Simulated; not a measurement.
# Cl2Ge2H4: molecular dynamics, part 2 of 2

Purpose: to follow the molecule's vibrations and see whether its bonds hold. The start is relaxed first. Runs: 150 steps of 0.5 fs at constant energy (fourth-order Milne integrator), with velocities drawn for 500 K; 150 steps of 0.25 fs under a Nosé-Hoover thermostat at 400 K. SMILES of the start: [Cl][GeH]([Cl])[GeH3].

RKS PBE0/def2-SVP. The steps go on from the part before.

**7. Run 2**

150 steps of 0.25 fs under a Nosé-Hoover thermostat at 400 K, from the relaxed start.

File input.yaml:

```yaml
crystal:
  periodic: [false, false, false]
  atoms:
    - { symbol: Ge, position_ang: [0.031257, -0.032129, 0.041744] }
    - { symbol: H, position_ang: [-0.189254, -0.308404, 1.537925] }
    - { symbol: Ge, position_ang: [2.295978, -0.008843, -0.818036] }
    - { symbol: H, position_ang: [2.933242, -1.387464, -0.576589] }
    - { symbol: H, position_ang: [2.219555, 0.293963, -2.320105] }
    - { symbol: H, position_ang: [3.101348, 1.079445, -0.090271] }
    - { symbol: Cl, position_ang: [-0.872116, 1.893217, -0.371965] }
    - { symbol: Cl, position_ang: [-1.09481, -1.529786, -1.044902] }
basis:
  gaussian: { orbitals: def2-SVP }
hamiltonian:
  xc: pbe0
md:
  timestep: 0.25
  n_steps: 150
  ensemble: nvt_nose_hoover
  temperature: 400.0
  initial_velocities: maxwell_boltzmann
  seed: 295619
  nose_hoover: { tau: 50.0, chain_length: 5 }
```

Command:

```sh
$ dft run input.yaml --threads 2 --pin off --max-ram 3072MiB --backend cpu --events-out ev --progress --plain --runs-dir out
```

Standard output (excerpt; [...] marks lines left out):

```text
Warning: RAYON_NUM_THREADS=2 ignored (pool sized by the plan → 2); use --threads N
[...]
Functional definition: PBE0
[...]
1237 factors; integrals over basis functions are off by at most 3.5e-4 eV
[...]
mean field -138104.88501412 eV, -5075.2609134155 hartree, gradient 1.3e-5 eV, S^2 0.000000; 0 other end points of the search recorded, 0 dependent functions left out
[...]
reference -138104.88504137 eV, -5075.2609144172 hartree; 51, 51 occupied and 69, 69 virtual orbitals, 1237 factors
md step     0: t =     0.00 fs  T =   400.0 K  F+E_penalty+E_count = -138104.88501412 eV  E_kin = 0.310224 eV  conserved = -138104.57479012 eV  (25 SCF iters)
[...]
md step    18: t =     4.50 fs  T =   233.8 K  F+E_penalty+E_count = -138104.75554631 eV  E_kin = 0.181310 eV  conserved = -138104.57449157 eV  (21 SCF iters)
[...]
md step    36: t =     9.00 fs  T =   247.1 K  F+E_penalty+E_count = -138104.76447348 eV  E_kin = 0.191675 eV  conserved = -138104.57458643 eV  (23 SCF iters)
[...]
md step    54: t =    13.50 fs  T =   242.1 K  F+E_penalty+E_count = -138104.75871751 eV  E_kin = 0.187746 eV  conserved = -138104.57458634 eV  (22 SCF iters)
[...]
md step    72: t =    18.00 fs  T =   211.5 K  F+E_penalty+E_count = -138104.73042990 eV  E_kin = 0.164023 eV  conserved = -138104.57449753 eV  (22 SCF iters)
md step    73: t =    18.25 fs  T =   197.8 K  F+E_penalty+E_count = -138104.71957742 eV  E_kin = 0.153409 eV  conserved = -138104.57445800 eV  (21 SCF iters)
md step    74: t =    18.50 fs  T =   187.3 K  F+E_penalty+E_count = -138104.71124325 eV  E_kin = 0.145297 eV  conserved = -138104.57442648 eV  (19 SCF iters)
```

**8. The output, continued: dynamics from the start**

The log, continued (excerpt; [...] marks lines left out):

```text
md step    75: t =    18.75 fs  T =   180.8 K  F+E_penalty+E_count = -138104.70593179 eV  E_kin = 0.140193 eV  conserved = -138104.57440597 eV  (19 SCF iters)
[...]
md step    94: t =    23.50 fs  T =   318.9 K  F+E_penalty+E_count = -138104.80703321 eV  E_kin = 0.247329 eV  conserved = -138104.57470066 eV  (23 SCF iters)
[...]
md step   113: t =    28.25 fs  T =   203.2 K  F+E_penalty+E_count = -138104.71138284 eV  E_kin = 0.157605 eV  conserved = -138104.57450196 eV  (23 SCF iters)
[...]
md step   132: t =    33.00 fs  T =   274.4 K  F+E_penalty+E_count = -138104.75567945 eV  E_kin = 0.212838 eV  conserved = -138104.57458438 eV  (23 SCF iters)
[...]
md step   149: t =    37.25 fs  T =   386.9 K  F+E_penalty+E_count = -138104.83326230 eV  E_kin = 0.300046 eV  conserved = -138104.57477944 eV  (23 SCF iters)
[...]
md step   150: t =    37.50 fs  T =   398.2 K  F+E_penalty+E_count = -138104.84114407 eV  E_kin = 0.308814 eV  conserved = -138104.57479417 eV  (26 SCF iters)
Total energy: -138104.84117095 eV, -5075.2593022089 hartree
Atom 0 at     0.035339     0.045207     0.051523 Å, force     0.060928     0.148875    -0.500318 eV/Å
Atom 1 at    -0.193789    -0.205740     1.521888 Å, force    -0.053854    -0.198268     0.479754 eV/Å
Atom 2 at     2.286542    -0.093412    -0.834167 Å, force     0.047274    -0.037990     0.296058 eV/Å
Atom 3 at     2.713612    -1.539485    -0.512185 Å, force     0.031154     0.075438    -0.029525 eV/Å
Atom 4 at     2.248111     0.125841    -2.338261 Å, force    -0.047015     0.038959    -0.223249 eV/Å
Atom 5 at     3.246123     0.904087    -0.168219 Å, force    -0.004911     0.012513     0.017794 eV/Å
Atom 6 at    -1.003644     1.910127    -0.320050 Å, force     0.095397    -0.040525    -0.095722 eV/Å
Atom 7 at    -0.950867    -1.520708    -1.082446 Å, force    -0.128973     0.000998     0.055209 eV/Å
Dipole moment:     0.483645    -0.037731     0.187025 e Å
```

Run time: 9.5 min. Hardware: 2 threads of Arm Neoverse V2, shared host; peak memory 0.34 GiB.

**9. The trajectory**

One step in 11; energies are changes from step 0:

```tsv
time (fs)	T (K)	potential energy change (meV/atom)	conserved energy change (meV/atom)
0.0	400	0.0	0.00
2.8	240	15.5	0.04
5.5	295	10.3	0.01
8.2	297	10.2	0.02
11.0	150	24.6	0.04
13.8	259	14.2	0.02
16.5	311	9.5	0.01
19.2	181	22.4	0.05
22.0	339	7.5	0.00
24.8	238	17.8	0.03
27.5	167	25.1	0.04
30.2	337	9.2	0.01
33.0	274	16.2	0.03
35.8	268	17.5	0.03
37.5	398	5.5	0.00
```

time (fs), T (K) and a bar:
```
      0.0        400 ##############################
      1.8        316 ####################
      3.2        218 ########
      5.0        263 ##############
      6.5        339 #######################
      8.2        297 ##################
      9.8        198 ######
     11.5        149 
     13.0        209 #######
     14.8        317 ####################
     16.2        322 #####################
     18.0        211 #######
     19.5        187 #####
     21.2        302 ##################
     22.8        344 #######################
     24.5        256 #############
     26.0        169 ##
     27.8        177 ###
     29.2        273 ###############
     31.0        360 #########################
     32.5        310 ###################
     34.2        210 #######
     35.8        268 ##############
     37.5        398 ##############################
```

**10. Snapshots as a file**

Extended XYZ, with forces in eV/Å:

```xyz
8
time_fs=4.8 T=247 dE=0.1189
Ge    0.032   -0.021    0.042    0.294    0.234   -1.331
H    -0.179   -0.316    1.456   -0.269   -0.255    1.522
Ge    2.295   -0.024   -0.820    0.072    0.071    1.097
H     2.983   -1.370   -0.564   -0.066   -0.046   -0.115
H     2.154    0.365   -2.233   -0.036    0.074   -1.262
H     3.107    1.092   -0.147    0.002    0.004    0.160
Cl   -0.891    1.897   -0.365    0.052   -0.047   -0.001
Cl   -1.075   -1.527   -1.048   -0.050   -0.036   -0.068
8
time_fs=9.5 T=213 dE=0.1471
Ge    0.033   -0.010    0.039   -0.193   -0.371    1.333
H    -0.209   -0.357    1.602    0.165    0.333   -1.110
Ge    2.293   -0.038   -0.819   -0.039    1.008   -0.909
H     3.020   -1.363   -0.575   -0.104   -0.112   -0.171
H     2.090    0.433   -2.339    0.237   -0.606    0.854
H     3.111    1.103   -0.173   -0.074   -0.107    0.099
Cl   -0.909    1.900   -0.358    0.099   -0.089    0.003
Cl   -1.055   -1.525   -1.051   -0.091   -0.057   -0.099
8
time_fs=14.0 T=276 dE=0.1007
Ge    0.034   -0.001    0.039   -0.159   -0.362    1.114
H    -0.215   -0.343    1.578    0.131    0.272   -0.820
Ge    2.292   -0.049   -0.820   -0.013    0.847   -0.678
H     3.034   -1.376   -0.617   -0.160   -0.058   -0.093
H     2.070    0.393   -2.319    0.216   -0.439    0.524
H     3.103    1.095   -0.177   -0.018   -0.087    0.094
Cl   -0.925    1.902   -0.351    0.131   -0.092   -0.017
Cl   -1.037   -1.523   -1.054   -0.128   -0.082   -0.125
8
time_fs=18.8 T=181 dE=0.1791
Ge    0.034    0.009    0.042    0.317    0.159   -1.449
H    -0.204   -0.284    1.439   -0.317   -0.322    1.826
Ge    2.291   -0.059   -0.822    0.132    0.096    1.106
H     3.015   -1.403   -0.679   -0.147   -0.040    0.119
H     2.086    0.273   -2.233   -0.082    0.275   -1.485
H     3.092    1.069   -0.162    0.107    0.001    0.083
Cl   -0.943    1.905   -0.344    0.149   -0.062   -0.062
Cl   -1.018   -1.522   -1.059   -0.159   -0.105   -0.139
8
time_fs=23.5 T=319 dE=0.0780
Ge    0.035    0.018    0.042   -0.199   -0.258    0.767
H    -0.238   -0.267    1.563    0.143    0.082   -0.514
Ge    2.290   -0.068   -0.823   -0.072    0.340   -0.799
H     2.966   -1.440   -0.717   -0.091   -0.052    0.258
H     2.099    0.186   -2.363    0.135    0.084    0.565
H     3.101    1.041   -0.132    0.093   -0.049   -0.100
Cl   -0.959    1.906   -0.337    0.157   -0.057   -0.089
Cl   -1.000   -1.521   -1.064   -0.165   -0.090   -0.087
8
time_fs=28.0 T=189 dE=0.1844
Ge    0.036    0.027    0.043   -0.392   -0.317    1.466
H    -0.252   -0.245    1.630    0.311    0.156   -1.315
Ge    2.289   -0.076   -0.825   -0.047    0.173   -1.267
H     2.899   -1.484   -0.704   -0.078    0.048    0.283
H     2.133    0.127   -2.419    0.140    0.120    1.141
H     3.129    1.004   -0.120    0.078   -0.062   -0.165
Cl   -0.974    1.908   -0.331    0.150   -0.051   -0.107
Cl   -0.984   -1.520   -1.070   -0.161   -0.066   -0.036
8
time_fs=32.8 T=293 dE=0.1145
Ge    0.035    0.036    0.049    0.155    0.166   -1.028
H    -0.213   -0.198    1.485   -0.155   -0.309    1.150
Ge    2.288   -0.084   -0.831    0.030   -0.273    0.949
H     2.811   -1.521   -0.631   -0.036    0.100    0.222
H     2.194    0.093   -2.293   -0.068    0.364   -1.126
H     3.177    0.954   -0.139    0.105    0.018   -0.040
Cl   -0.989    1.909   -0.325    0.120   -0.020   -0.127
Cl   -0.967   -1.520   -1.076   -0.152   -0.045    0.001
8
time_fs=37.5 T=398 dE=0.0439
Ge    0.035    0.045    0.051    0.061    0.149   -0.500
H    -0.194   -0.206    1.522   -0.054   -0.198    0.480
Ge    2.287   -0.093   -0.834    0.047   -0.038    0.296
H     2.714   -1.540   -0.512    0.031    0.075   -0.029
H     2.248    0.126   -2.338   -0.047    0.039   -0.223
H     3.246    0.904   -0.168   -0.005    0.013    0.018
Cl   -1.004    1.910   -0.320    0.095   -0.041   -0.096
Cl   -0.951   -1.521   -1.082   -0.129    0.001    0.055
```

Reading of run 2. Against a set 400 K the second half averages 266 K with a spread of 68 K; 16 meV/atom has gone into potential energy, and a thermostat that acts over some 50 fs has not made it up in 38 fs. The conserved energy strays from its start by at most 0.05 meV/atom, 0.2 % of the mean kinetic energy, which is good for a step of 0.25 fs. No bond forms or breaks.

**11. Outcome**

This closing draws on all 2 parts.

```
                                     quantity                                    value
                      relaxation of the start                  9 moves, 0.127 eV lower
                                run 1: length                      150 steps of 0.5 fs
      run 1: temperature, first and last step                            500 and 257 K
              run 1: temperature, second half            mean 241 K, from 102 to 412 K
         run 1: potential energy, second half  +25 meV/atom from this run's first step
    run 1: largest change of the total energy                            0.00 meV/atom
                run 1: bonds formed or broken                                        0
                                run 2: length                     150 steps of 0.25 fs
      run 2: temperature, first and last step                            400 and 398 K
              run 2: temperature, second half            mean 266 K, from 155 to 398 K
         run 2: potential energy, second half  +16 meV/atom from this run's first step
run 2: largest change of the conserved energy                            0.05 meV/atom
                run 2: bonds formed or broken                                        0
```

In words: Mean temperatures of the second halves: 241 K, 266 K. No bond formed or broke in any run. 38 fs on 8 atoms is far too short and small for converged averages. The nuclei move classically, without zero-point motion, which matters most for hydrogen.
